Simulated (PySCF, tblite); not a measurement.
# C2H10BClP2: geometry, infrared bands and NMR shifts

What infrared bands and NMR shifts should C2H10BClP2 (`CC[B@-](P)([PH3+])Cl`) show?

Programs: tblite 0.8.0 and PySCF 2.14.0, with density-fitted response routines of our own. Each step states its level of theory. These are calculated values for one molecule in the gas phase, unless marked as measured. Atoms count from 0, in the outputs and in this text.

### Step 1. The starting structure

16 atoms, charge 0, multiplicity 1; geometry from: force field or distance geometry start.

Bonds of the start (Å): C0–C1 1.53, C1–B2 1.59, B2–P3 1.93, B2–P4 1.90, B2–Cl5 1.85, C0–H6 1.12, C0–H7 1.09, C0–H8 1.10, C1–H9 1.12, C1–H10 1.10, P3–H11 1.45, P3–H12 1.43, P4–H13 1.41, P4–H14 1.40, P4–H15 1.42.

### Step 2. Geometry optimisation with GFN2-xTB

The job: settings as JSON, then the geometry in Å.

```
{"job": {"kind": "relax", "xc": "GFN2-xTB", "basis": "xTB"}, "charge": 0, "multiplicity": 1}
C      2.125000     0.132500    -0.162800
C      0.714200    -0.021900    -0.732500
B     -0.378800    -0.165900     0.415000
P     -1.299100    -1.856600     0.369700
P     -1.611100     1.280400     0.304600
Cl     0.409100    -0.027100     2.083700
H      2.378000     1.219800    -0.178400
H      2.864900    -0.410300    -0.758200
H      2.167700    -0.223400     0.879200
H      0.697100    -0.976100    -1.311800
H      0.525500     0.810900    -1.418700
H     -0.335500    -2.912500     0.137600
H     -2.435200    -1.891700    -0.497600
H     -1.675400     1.832200    -0.989700
H     -2.905200     0.894200     0.654500
H     -1.248700     2.324400     1.194000
```

Run with:

```sh
> OMP_NUM_THREADS=1 python probes_run.py task.json out
```

This one command runs all jobs of the session in turn.

Log:

```text
step      E/eV     max force
  0    -548.18491    2.594
  1    -548.43990    2.266
  2    -549.01900    1.501
  3    -549.17490    1.062
  4    -549.29639    0.759
  5    -549.33170    0.567
  6    -549.35811    0.386
  7    -549.37286    0.336
  8    -549.38872    0.405
  9    -549.40372    0.374
 10    -549.41892    0.319
 11    -549.43059    0.267
 12    -549.44075    0.322
 13    -549.45148    0.380
 14    -549.46229    0.289
 15    -549.47219    0.287
 16    -549.48101    0.264
 17    -549.48888    0.288
 18    -549.49687    0.332
 19    -549.50563    0.303
 20    -549.51467    0.278
 21    -549.52417    0.288
 22    -549.53346    0.243
 23    -549.54042    0.221
 24    -549.54659    0.197
 25    -549.55512    0.282
 26    -549.56731    0.409
 27    -549.58223    0.434
 28    -549.59561    0.281
 29    -549.60530    0.225
 30    -549.61313    0.224
 31    -549.61787    0.402
 32    -549.62720    0.349
 33    -549.63291    0.223
 34    -549.63829    0.138
 35    -549.64134    0.144
 36    -549.64623    0.178
 37    -549.65108    0.211
 38    -549.65589    0.214
 39    -549.66062    0.163
 40    -549.66660    0.167
 41    -549.67199    0.179
 42    -549.67645    0.239
 43    -549.68042    0.233
 44    -549.68433    0.150
 45    -549.68780    0.167
 46    -549.69126    0.166
 47    -549.69470    0.181
 48    -549.69878    0.179
 49    -549.70253    0.137
 50    -549.70522    0.095
 51    -549.70659    0.086
 52    -549.70762    0.093
 53    -549.70884    0.081
 54    -549.71017    0.088
 55    -549.71143    0.084
 56    -549.71261    0.086
 57    -549.71375    0.095
 58    -549.71481    0.087
 59    -549.71578    0.074
 60    -549.71675    0.103
 61    -549.71790    0.137
 62    -549.71932    0.133
 63    -549.72065    0.087
 64    -549.72161    0.079
 65    -549.72243    0.087
 66    -549.72364    0.091
 67    -549.72565    0.110
 68    -549.72829    0.120
 69    -549.73060    0.111
 70    -549.73232    0.111
 71    -549.73385    0.103
 72    -549.73570    0.114
 73    -549.73783    0.138
 74    -549.74003    0.106
 75    -549.74154    0.077
 76    -549.74258    0.084
 77    -549.74358    0.070
 78    -549.74458    0.062
 79    -549.74524    0.055
 80    -549.74577    0.059
 81    -549.74640    0.063
 82    -549.74736    0.078
 83    -549.74853    0.090
 84    -549.74976    0.117
 85    -549.75097    0.120
 86    -549.75229    0.102
 87    -549.75410    0.108
 88    -549.75700    0.130
 89    -549.76103    0.157
 90    -549.76537    0.181
 91    -549.76947    0.120
 92    -549.77243    0.136
 93    -549.77524    0.136
 94    -549.77840    0.159
 95    -549.78321    0.154
 96    -549.78716    0.147
 97    -549.79039    0.123
 98    -549.79317    0.141
 99    -549.79567    0.155
100    -549.79836    0.188
101    -549.80061    0.127
102    -549.80244    0.104
103    -549.80418    0.094
104    -549.80701    0.100
105    -549.80852    0.190
106    -549.81073    0.135
107    -549.81247    0.084
108    -549.81363    0.082
109    -549.81422    0.057
110    -549.81496    0.071
111    -549.81631    0.088
112    -549.81778    0.109
113    -549.81967    0.117
114    -549.82157    0.099
115    -549.82343    0.077
116    -549.82475    0.059
117    -549.82544    0.104
118    -549.82636    0.070
119    -549.82715    0.066
120    -549.82854    0.080
121    -549.82998    0.078
122    -549.83189    0.104
123    -549.83360    0.138
124    -549.83459    0.103
125    -549.83565    0.083
126    -549.83671    0.067
127    -549.83768    0.066
128    -549.83812    0.057
129    -549.83860    0.059
130    -549.83910    0.054
131    -549.83967    0.050
132    -549.84012    0.048
133    -549.84050    0.045
134    -549.84084    0.047
135    -549.84124    0.051
136    -549.84173    0.053
137    -549.84234    0.056
138    -549.84306    0.060
139    -549.84381    0.081
140    -549.84441    0.069
141    -549.84474    0.040
142    -549.84505    0.045
143    -549.84527    0.036
144    -549.84557    0.022
145    -549.84569    0.023
146    -549.84582    0.020
147    -549.84588    0.021
148    -549.84593    0.020
149    -549.84598    0.018
150    -549.84604    0.017
151    -549.84607    0.014
152    -549.84612    0.011
153    -549.84615    0.014
154    -549.84619    0.017
155    -549.84622    0.017
156    -549.84626    0.015
157    -549.84631    0.019
158    -549.84639    0.023
159    -549.84652    0.027
160    -549.84669    0.037
161    -549.84689    0.036
162    -549.84711    0.030
163    -549.84730    0.030
164    -549.84744    0.026
165    -549.84755    0.025
166    -549.84766    0.025
167    -549.84774    0.022
168    -549.84780    0.019
169    -549.84785    0.015
170    -549.84788    0.013
171    -549.84790    0.013
172    -549.84792    0.009
```

Relaxation path: (not every step is listed)

```
step  energy from step 0 (eV)  largest force (eV/Å)
   0                   0.0000                2.5943
   1                  -0.2550                2.2662
   2                  -0.8341                1.5005
   3                  -0.9900                1.0624
   4                  -1.1115                0.7586
   5                  -1.1468                0.5674
   6                  -1.1732                0.3856
   7                  -1.1880                0.3361
   8                  -1.2038                0.4049
  23                  -1.3555                0.2206
  38                  -1.4710                0.2143
  53                  -1.5239                0.0805
  68                  -1.5434                0.1199
  83                  -1.5636                0.0904
  98                  -1.6083                0.1405
 113                  -1.6348                0.1175
 128                  -1.6532                0.0571
 143                  -1.6604                0.0363
 158                  -1.6615                0.0231
 167                  -1.6628                0.0222
 168                  -1.6629                0.0193
 169                  -1.6629                0.0153
 170                  -1.6630                0.0125
 171                  -1.6630                0.0125
 172                  -1.6630                0.0086
```

Distances of close pairs at the start and the end, largest changes first:

```
  bond  before (Å)  after (Å)  change (Å)
P3–H11       1.448      1.383      -0.066
 B2–P4       1.903      1.959      +0.056
 B2–P3       1.925      1.974      +0.048
P4–H15       1.419      1.375      -0.044
P3–H12       1.430      1.386      -0.043
 C1–H9       1.116      1.093      -0.024
B2–Cl5       1.851      1.874      +0.024
 C0–H6       1.116      1.095      -0.022
```

The next job starts from the end point, and lists it.

### Step 3. Infrared spectrum with GFN2-xTB

The job: settings as JSON, then the geometry in Å.

```
{"job": {"kind": "ir", "xc": "GFN2-xTB", "basis": "xTB"}, "charge": 0, "multiplicity": 1}
C      1.820277     0.625410    -0.380366
C      0.914184    -0.593834    -0.562054
B     -0.419284    -0.520334     0.340689
P     -1.934938    -1.727370    -0.035346
P     -1.178917     1.277534     0.512449
Cl    -0.107659    -0.507204     2.188712
H      1.300468     1.531918    -0.706847
H      2.734754     0.529811    -0.962088
H      2.090615     0.742858     0.667762
H      1.485452    -1.491943    -0.315092
H      0.655047    -0.681798    -1.621574
H     -1.243972    -2.902599     0.194658
H     -1.734894    -1.808542    -1.404714
H     -1.695645     2.131303    -0.467698
H     -2.284107     1.225608     1.330551
H     -0.408979     2.178127     1.209547
```

Log:

```text
mode    cm-1     km/mol
  1      67.0      2.30
  2     101.2      4.96
  3     118.2      3.83
  4     140.7     13.86
  5     165.3      3.94
  6     181.2     10.31
  7     202.7     16.88
  8     256.1      0.12
  9     294.5      1.54
 10     323.8      3.18
 11     404.4     25.95
 12     442.6      4.50
 13     489.5      0.76
 14     524.5      2.38
 15     674.4     20.51
 16     754.2      7.08
 17     765.3     17.08
 18     801.5     34.11
 19     925.7     39.74
 20    1000.8     60.94
 21    1030.2     48.95
 22    1046.8      3.74
 23    1068.1     17.95
 24    1076.5     20.93
 25    1085.9     29.05
 26    1138.5     15.70
 27    1242.1      2.47
 28    1303.7      1.97
 29    1406.8      0.97
 30    1488.9      3.05
 31    1495.0      2.60
 32    1503.2      6.46
 33    2236.5    307.74
 34    2311.0    118.17
 35    2389.4    122.16
 36    2430.9     73.88
 37    2445.3    108.38
 38    2937.8     44.85
 39    2949.2     50.83
 40    2979.7     24.91
 41    3020.5     41.74
 42    3027.2     26.52
```

The strongest bands and the atoms that carry them (share of the mass-weighted mode):

```
cm⁻¹  km/mol                                   atoms
1001    60.9    H9 23 %, H6 14 %, H15 11 %, H14 10 %
1030    49.0  H10 18 %, H15 17 %, H14 13 %, H13 12 %
2236   307.7                                H13 97 %
2311   118.2                      H12 72 %, H11 25 %
2389   122.2                      H11 71 %, H12 25 %
2431    73.9                      H15 51 %, H14 46 %
2445   108.4                      H14 51 %, H15 46 %
2949    50.8                       H10 73 %, H6 14 %
```

### Step 4. Nuclear shieldings: PBE0/pcSseg-1

Same as in step 3 but for these lines:

```diff
@@ -1,2 +1,2 @@
-{"job": {"kind": "ir", "xc": "GFN2-xTB", "basis": "xTB"}, "charge": 0, "multiplicity": 1}
+{"job": {"kind": "nmr", "xc": "PBE0", "basis": "pcSseg-1"}, "charge": 0, "multiplicity": 1}
 C      1.820277     0.625410    -0.380366
```

With the program's defaults for keys left out, this is: GIAO PBE0/pcSseg-1 NMR shielding, non-relativistic, gas phase.

Log:

```text
coarse grid: 14336 points
cycle   1  E = -1249.3096645386  dE =  4.476e-01  |g| = 4.151e-01  |ddm| = 3.549e+00
cycle   2  E = -1249.2998098039  dE =  9.855e-03  |g| = 4.741e-01  |ddm| = 1.302e+00
cycle   3  E = -1249.3632271724  dE = -6.342e-02  |g| = 4.163e-02  |ddm| = 6.796e-01
cycle   4  E = -1249.3635741112  dE = -3.469e-04  |g| = 2.406e-02  |ddm| = 1.105e-01
cycle   5  E = -1249.3637241886  dE = -1.501e-04  |g| = 4.974e-03  |ddm| = 4.129e-02
cycle   6  E = -1249.3637304136  dE = -6.225e-06  |g| = 1.968e-03  |ddm| = 1.028e-02
final grid: 122944 points
cycle   7  E = -1249.3981965924  dE = -4.017e-05  |g| = 7.329e-03  |ddm| = 3.630e-02
cycle   8  E = -1249.3981916375  dE =  4.955e-06  |g| = 8.316e-03  |ddm| = 1.675e-02
cycle   9  E = -1249.3982095696  dE = -1.793e-05  |g| = 6.930e-04  |ddm| = 9.964e-03
cycle  10  E = -1249.3982096763  dE = -1.068e-07  |g| = 2.256e-04  |ddm| = 1.334e-03
cycle  11  E = -1249.3982096898  dE = -1.342e-08  |g| = 5.898e-05  |ddm| = 3.855e-04
cycle  12  E = -1249.3982096907  dE = -9.550e-10  |g| = 1.192e-05  |ddm| = 9.214e-05
converged SCF energy = -1249.3982096907

GIAO shielding tensors (ppm)
atom      isotropic    diamagn.    paramagn.     s11        s22        s33       span
  0 C      168.755     248.157     -79.402    151.040    171.003    184.223     33.183
  1 C      164.699     246.616     -81.916    153.031    167.172    173.895     20.864
  2 B      110.064     184.502     -74.439     90.773    110.451    128.967     38.195
  3 P      547.980     965.734    -417.754    468.822    562.060    613.058    144.236
  4 P      481.849     966.844    -484.995    433.967    459.841    551.737    117.770
  5 Cl     900.028    1149.192    -249.164    819.081    829.978   1051.025    231.945
  6 H       31.590      31.231       0.360     26.882     31.458     36.431      9.549
  7 H       30.276      28.797       1.479     24.831     27.472     38.527     13.696
  8 H       30.114      30.355      -0.241     25.325     30.562     34.456      9.132
  9 H       30.600      30.922      -0.322     26.441     29.365     35.995      9.554
 10 H       30.827      31.365      -0.538     25.388     30.695     36.398     11.011
 11 H       29.823      29.780       0.044     25.335     27.374     36.760     11.425
 12 H       30.371      29.694       0.677     25.113     28.154     37.847     12.734
 13 H       27.341      28.947      -1.606     22.481     22.645     36.896     14.414
 14 H       27.932      29.806      -1.874     24.308     25.528     33.961      9.653
 15 H       27.764      30.220      -2.456     24.095     25.378     33.819      9.724
```

Wall time 43 s (1 thread of Arm Neoverse N1, shared host); peak memory 0.8 GiB.

Shifts follow as δ = σ(reference) − σ, with reference shieldings (ppm) from runs at the same level and on the same kind of geometry: ¹H TMS 31.72, ¹³C TMS 186.9, ³¹P H3PO4 318.4, ¹¹B BF3·OEt2 100.1, ³⁵Cl HCl 950. The references are single molecules in the gas phase, so shifts against H2O, NH3, PH3, H3PO4 or CFCl3 are not on the usual liquid scales and can be off by tens of ppm. Atoms listed in one row are averaged.

```
        atoms                           environment  σ (ppm)  δ (ppm)  δ scaled to CDCl3
           C1                   sp3 CH2 bonded to B    164.7     22.2               19.8
           C0                         methyl carbon    168.8     18.2               15.8
H13, H14, H15  hydrogen on a phosphorus bonded to B    27.68     4.04                  –
     H11, H12  hydrogen on a phosphorus bonded to B    30.10     1.62                  –
           H9    hydrogen on an sp3 CH2 bonded to B    30.60     1.12               1.16
   H6, H7, H8           hydrogen on a methyl carbon    30.66     1.06               1.10
          H10    hydrogen on an sp3 CH2 bonded to B    30.83     0.89               0.94
           B2            boron bonded to C, Cl, 2 P    110.1    -10.0                  –
           P4           phosphorus bonded to B, 3 H    481.8   -163.5                  –
           P3           phosphorus bonded to B, 2 H    548.0   -229.6                  –
          Cl5                  chlorine bonded to B      900       50                  –
```

The scaled column applies a straight-line fit of computed shieldings to shifts measured in CDCl3, with any fitted terms for Cl, Br or S neighbours (root-mean-square error 0.16 ppm for H, 1.9 ppm for C).

The run also stored atomic charges by several schemes (e):

```
atoms  Mulliken    IAO  Hirshfeld  ESP fit
   C0     -0.30  -0.41      -0.13    -0.02
   C1     -0.35  -0.38      -0.15    -0.13
   B2     -0.23  -0.22       0.00     0.17
   P3      0.01   0.00      -0.06    -0.48
   P4      0.11   0.55       0.28     0.39
  Cl5     -0.26  -0.23      -0.12    -0.25
```

Mayer bond orders: C0–C1 1.06, C1–B2 0.96, B2–P3 1.06, B2–P4 0.75, B2–Cl5 0.86.

### Step 5. What came out

```
                                                              quantity                             value
                             strongest single infrared mode (GFN2-xTB)             2236 cm⁻¹, 308 km/mol
                                          zero-point energy (GFN2-xTB)                     71.8 kcal/mol
                                ¹³C shifts against TMS (PBE0/pcSseg-1)                    22.2, 18.2 ppm
¹H shifts against TMS (PBE0/pcSseg-1, means over atoms taken as alike)  4.04, 1.62, 1.12, 1.06, 0.89 ppm
                           ¹¹B shifts against BF3·OEt2 (PBE0/pcSseg-1)                         -10.0 ppm
                              ³¹P shifts against H3PO4 (PBE0/pcSseg-1)                -163.5, -229.6 ppm
                               ³⁵Cl shifts against HCl (PBE0/pcSseg-1)                            50 ppm
```

In words: The optimisation took 172 steps and gained 1.663 eV; among the close pairs (by a distance rule), P3–H11 changed most, from 1.448 to 1.383 Å. No mode is imaginary among the 42: a minimum at this level. The strongest single mode, at 2236 cm⁻¹, moves mainly H13. Unscaled tight-binding wavenumbers are off by several per cent, some by more. Its intensities can rank the bands wrongly. At PBE0/pcSseg-1: The widest tensor belongs to Cl5: span 232 ppm, with a paramagnetic part of -249 ppm.
